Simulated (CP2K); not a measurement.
**CH5BSSi (SMILES C[SiH]1BS1): PM6**

What is the energy change on altering one bond length of CH5BSSi at PM6? 

Program for the calculation: CP2K 2026.2.

1 further run of the same task is left out (set aside as unsound or not needed).

### Step 1. Starting point

CH5BSSi: 9 atoms, total charge 0, spin state singlet. As SMILES, `C[SiH]1BS1`. Geometry: relaxed at GFN2-xTB.

Bond lengths: C1–Si2 1.900 Å, Si2–B3 1.908 Å, Si2–S4 2.284 Å, B3–S4 1.748 Å, C1–H5 1.087 Å, C1–H6 1.086 Å, C1–H7 1.087 Å, Si2–H8 1.465 Å, B3–H9 1.160 Å. Some angles: C1–Si2–B3 125.0°, C1–Si2–S4 110.1°, B3–Si2–S4 48.3°, Si2–B3–S4 77.2°, Si2–S4–B3 54.5°, C1–Si2–H8 109.4°, B3–Si2–H8 124.3°, S4–Si2–H8 105.1°, Si2–C1–H5 111.3°, Si2–C1–H6 110.7°.

### Step 2. Energy and gradient at PM6

Input file job.inp:

```
&GLOBAL
   PROJECT job
   RUN_TYPE ENERGY_FORCE
   PRINT_LEVEL MEDIUM
&END GLOBAL
&FORCE_EVAL
   METHOD QUICKSTEP
   &DFT
      # Quickstep
      &QS
         METHOD PM6
         EPS_DEFAULT 1.0E-10
         &SE
            &COULOMB
               CUTOFF [angstrom] 50
               RC_RANGE [angstrom] 0
            &END COULOMB
            &EXCHANGE
               CUTOFF [angstrom] 50
               RC_RANGE [angstrom] 0
            &END EXCHANGE
         &END SE
      &END QS
      # no periodic images
      &POISSON
         PERIODIC NONE
         POISSON_SOLVER ANALYTIC
      &END POISSON
      &SCF
         SCF_GUESS ATOMIC
         EPS_SCF 1.0E-07
         MAX_SCF 100
         ADDED_MOS 2
         &DIAGONALIZATION
            ALGORITHM STANDARD
         &END DIAGONALIZATION
         &MIXING
            METHOD DIRECT_P_MIXING
            ALPHA 0.4
         &END MIXING
      &END SCF
      # extra output
      &PRINT
         &MOMENTS
            PERIODIC F
            REFERENCE COM
            MAX_MOMENT 1
         &END MOMENTS
         &MO ON
            ENERGIES T
            OCCUPATION_NUMBERS T
            NDIGITS 6
            &EACH
               QS_SCF 0
            &END EACH
            ADD_LAST NUMERIC
         &END MO
         &HIRSHFELD OFF
         &END HIRSHFELD
      &END PRINT
   &END DFT
   &SUBSYS
      # vacuum box
      &CELL
         ABC 15 16.4 15.4
         PERIODIC NONE
      &END CELL
      &COORD
         C      6.947455     9.559650     7.984630
         Si     7.800145     7.938290     7.480080
         B      8.262045     6.526050     8.676410
         S      6.607625     6.151300     8.256050
         H      6.765625     9.594390     9.055820
         H      7.563855    10.414970     7.725070
         H      5.989605     9.680860     7.484760
         H      7.773445     7.809240     6.021030
         H      9.010395     5.985030     9.378970
      &END COORD
   &END SUBSYS
   # extra output
   &PRINT
      &FORCES ON
      &END FORCES
   &END PRINT
&END FORCE_EVAL
```

The run is started by

```bash
$ OMP_NUM_THREADS=1 cp2k.psmp -i job.inp > job.out 2>&1
```

The log of the run:

```text
CP2K| version string:                                       CP2K version 2026.2
[...]
 GLOBAL| Method name                                                        CP2K
[...]
 GLOBAL| Run type                                                   ENERGY_FORCE
[...]
                             - Atoms:                                          9
[...]
                             - Spherical basis functions:                     31
[...]
 Number of electrons:                                                         22
[...]
     1 P_Mix/Diag. 0.40E+00    0.0     0.82358456       -13.0444477878 -1.30E+01
[...]
    26 DIIS/Diag.  0.86E-07    0.0     0.00000007       -18.0649112947 -2.49E-13
  *** SCF run converged in    26 steps ***
  Core-core repulsion energy [eV]:                           1013.63670807126027
  Core Hamiltonian energy [eV]:                              -749.69209597182896
  Two-electron integral energy [eV]:                        -1511.03169535065808
  Electronic energy [eV]:                                   -1505.20794364715812
  Total energy [eV]:                                         -491.57123557589779
  Atomic reference energy [eV]:                               493.31573374523043
  Heat of formation [kcal/mol]:                                40.22908666389903
[...]
 SE_DIPOLE| Moment [Debye]         -1.38556968      -2.90732109       0.92333215
 SE_DIPOLE| Derivative [a.u.]       0.00000000       0.00000000       0.00000000
 ENERGY| Total FORCE_EVAL ( QS ) energy [hartree]            -18.064911294743297
 FORCES| Atomic forces [hartree/bohr]
 FORCES|   Atom     x               y               z               |f|
 FORCES|      1  1.98778204E-02 -1.97368108E-02 -5.84477615E-03   2.86152207E-02
 FORCES|      2 -4.39426594E-02  2.05179834E-02 -7.46410379E-03   4.90678898E-02
 FORCES|      3  7.89173316E-03 -1.64677290E-02  1.34467889E-02   2.26777795E-02
 FORCES|      4  3.94832679E-03  9.84078218E-03 -5.61452586E-03   1.19980490E-02
 FORCES|      5 -1.95221190E-03  9.83215987E-04  6.68266438E-03   7.03106310E-03
 FORCES|      6  3.23077173E-03  7.47108976E-03 -1.27993235E-03   8.23973877E-03
 FORCES|      7 -5.85719279E-03 -3.11947550E-04 -3.15423198E-03   6.65981967E-03
 FORCES|      8  7.85564815E-03  1.93309100E-03 -3.92429844E-03   8.99156087E-03
 FORCES|      9  8.94776389E-03 -4.22967493E-03  7.15241523E-03   1.22110471E-02
 FORCES| Sum     1.52655666E-16 -1.56125113E-17  2.35922393E-16
 FORCES| Total atomic force                                       2.81437166E-16
[...]
```

Wall time 0.24 s (1 thread of Arm Neoverse V2, shared host).

### Step 3. The distorted shape, same level

Input file calc.inp:

```
&GLOBAL
   PROJECT_NAME calc
   RUN_TYPE ENERGY_FORCE
   PRINT_LEVEL MEDIUM
&END GLOBAL

&FORCE_EVAL
   METHOD Quickstep
   &DFT
      &QS
         METHOD PM6
         EPS_DEFAULT 1.0E-10
         &SE
            &COULOMB
               CUTOFF [angstrom] 50
               RC_RANGE [angstrom] 0
            &END COULOMB
            &EXCHANGE
               CUTOFF [angstrom] 50
               RC_RANGE [angstrom] 0
            &END EXCHANGE
         &END SE
      &END QS
      &POISSON
         PERIODIC NONE
         POISSON_SOLVER ANALYTIC
      &END POISSON
      # SCF settings
      &SCF
         SCF_GUESS ATOMIC
         EPS_SCF 1.0E-07
         MAX_SCF 100
         ADDED_MOS 2
         &DIAGONALIZATION
            ALGORITHM STANDARD
         &END DIAGONALIZATION
         &MIXING
            METHOD DIRECT_P_MIXING
            ALPHA 0.4
         &END MIXING
      &END SCF
      # extra output
      &PRINT
         &MOMENTS
            PERIODIC F
            REFERENCE COM
            MAX_MOMENT 1
         &END MOMENTS
         &MO ON
            ENERGIES T
            OCCUPATION_NUMBERS T
            NDIGITS 6
            &EACH
               QS_SCF 0
            &END EACH
            ADD_LAST NUMERIC
         &END MO
         &HIRSHFELD OFF
         &END HIRSHFELD
      &END PRINT
   &END DFT
   # structure
   &SUBSYS
      # vacuum box
      &CELL
         ABC 15 17.3 15.4
         PERIODIC NONE
      &END CELL
      &COORD
         C      6.947455     9.582004     7.984630
         Si     7.800145     7.960645     7.480080
         B      8.262045     6.548404     8.676410
         S      6.607625     6.173655     8.256050
         H      6.765625     9.616745     9.055820
         H      8.180234    11.292616     7.465519
         H      5.989605     9.703214     7.484760
         H      7.773445     7.831594     6.021030
         H      9.010395     6.007385     9.378970
      &END COORD
   &END SUBSYS
   &PRINT
      &FORCES ON
      &END FORCES
   &END PRINT
&END FORCE_EVAL
```

The run is started by

```bash
$ OMP_NUM_THREADS=1 cp2k.psmp -i calc.inp > calc.out 2>&1
```

The log of the run:

```text
CP2K| version string:                                       CP2K version 2026.2
[...]
 GLOBAL| Method name                                                        CP2K
[...]
 GLOBAL| Run type                                                   ENERGY_FORCE
[...]
                             - Atoms:                                          9
[...]
                             - Spherical basis functions:                     31
[...]
 Number of electrons:                                                         22
[...]
     1 P_Mix/Diag. 0.40E+00    0.0     0.80901915       -13.2430355717 -1.32E+01
[...]
    27 DIIS/Diag.  0.67E-07    0.0     0.00000006       -17.8772200949 -1.35E-13
  *** SCF run converged in    27 steps ***
  Core-core repulsion energy [eV]:                            980.15293869029358
  Core Hamiltonian energy [eV]:                              -739.74508808494602
  Two-electron integral energy [eV]:                        -1453.74349778952546
  Electronic energy [eV]:                                   -1466.61683697970875
  Total energy [eV]:                                         -486.46389828941511
  Atomic reference energy [eV]:                               493.31573374523043
  Heat of formation [kcal/mol]:                               158.00709178400334
[...]
 SE_DIPOLE| Moment [Debye]         -1.84970558      -4.41534420       1.13610045
 SE_DIPOLE| Derivative [a.u.]       0.00000000       0.00000000       0.00000000
 ENERGY| Total FORCE_EVAL ( QS ) energy [hartree]            -17.877220094861404
 FORCES| Atomic forces [hartree/bohr]
 FORCES|   Atom     x               y               z               |f|
 FORCES|      1  4.92193771E-02  8.89220674E-03 -1.83966188E-02   5.32921571E-02
 FORCES|      2 -4.37543975E-02  4.51762591E-02 -6.54475433E-03   6.32311276E-02
 FORCES|      3  7.95318159E-03 -1.59276460E-02  1.31070776E-02   2.21074306E-02
 FORCES|      4  3.64303509E-03  9.86241750E-03 -5.27212490E-03   1.17615596E-02
 FORCES|      5  7.26041463E-03  1.25415365E-02 -1.39149257E-03   1.45581596E-02
 FORCES|      6 -4.77195265E-02 -6.83171343E-02  1.99787285E-02   8.56944201E-02
 FORCES|      7  6.86416139E-03  1.09766270E-02 -4.71725418E-03   1.37788076E-02
 FORCES|      8  7.81179153E-03  1.29817891E-03 -4.03260761E-03   8.88657861E-03
 FORCES|      9  8.72196261E-03 -4.50244556E-03  7.26904634E-03   1.22140772E-02
 FORCES| Sum    -3.46944695E-16  9.36750677E-17 -1.59594560E-16
 FORCES| Total atomic force                                       3.93212491E-16
[...]
```

It took 0.24 s on 1 thread of Arm Neoverse V2, shared host.

### Step 4. What came out

At PM6:

| quantity | value |
| --- | --- |
| first shape: total energy | -18.06491 Eh |
| first shape: dipole moment | 3.35 D |
| first shape: HOMO energy | -8.25 eV |
| first shape: LUMO energy | -0.89 eV |
| first shape: HOMO–LUMO gap | 7.37 eV |
| first shape: heat of formation at this unrelaxed shape | 40.2 kcal/mol |
| first shape: largest force on an atom | 2.523 eV/Å |
| distorted shape: total energy | -17.87722 Eh |
| distorted shape: dipole moment | 4.92 D |
| distorted shape: HOMO energy | -8.10 eV |
| distorted shape: LUMO energy | -1.02 eV |
| distorted shape: HOMO–LUMO gap | 7.08 eV |
| distorted shape: heat of formation at this unrelaxed shape | 158.0 kcal/mol |
| distorted shape: largest force on an atom | 4.407 eV/Å |
| energy change with the C1–H6 bond stretched from 1.086 to 2.172 Å | 5.107 eV |

What this shows: One bond (distorted shape) is far stretched, which a spin-restricted single reference describes badly. With the C1–H6 bond stretched from 1.086 to 2.172 Å the energy rises by 5.11 eV (493 kJ/mol). The first shape isn't relaxed at this level, so the change isn't measured from a minimum. A restricted reference can't describe the breaking bond well at this length. The largest force (first shape) is 2.52 eV/Å: the shape isn't a stationary point for this species at this level.
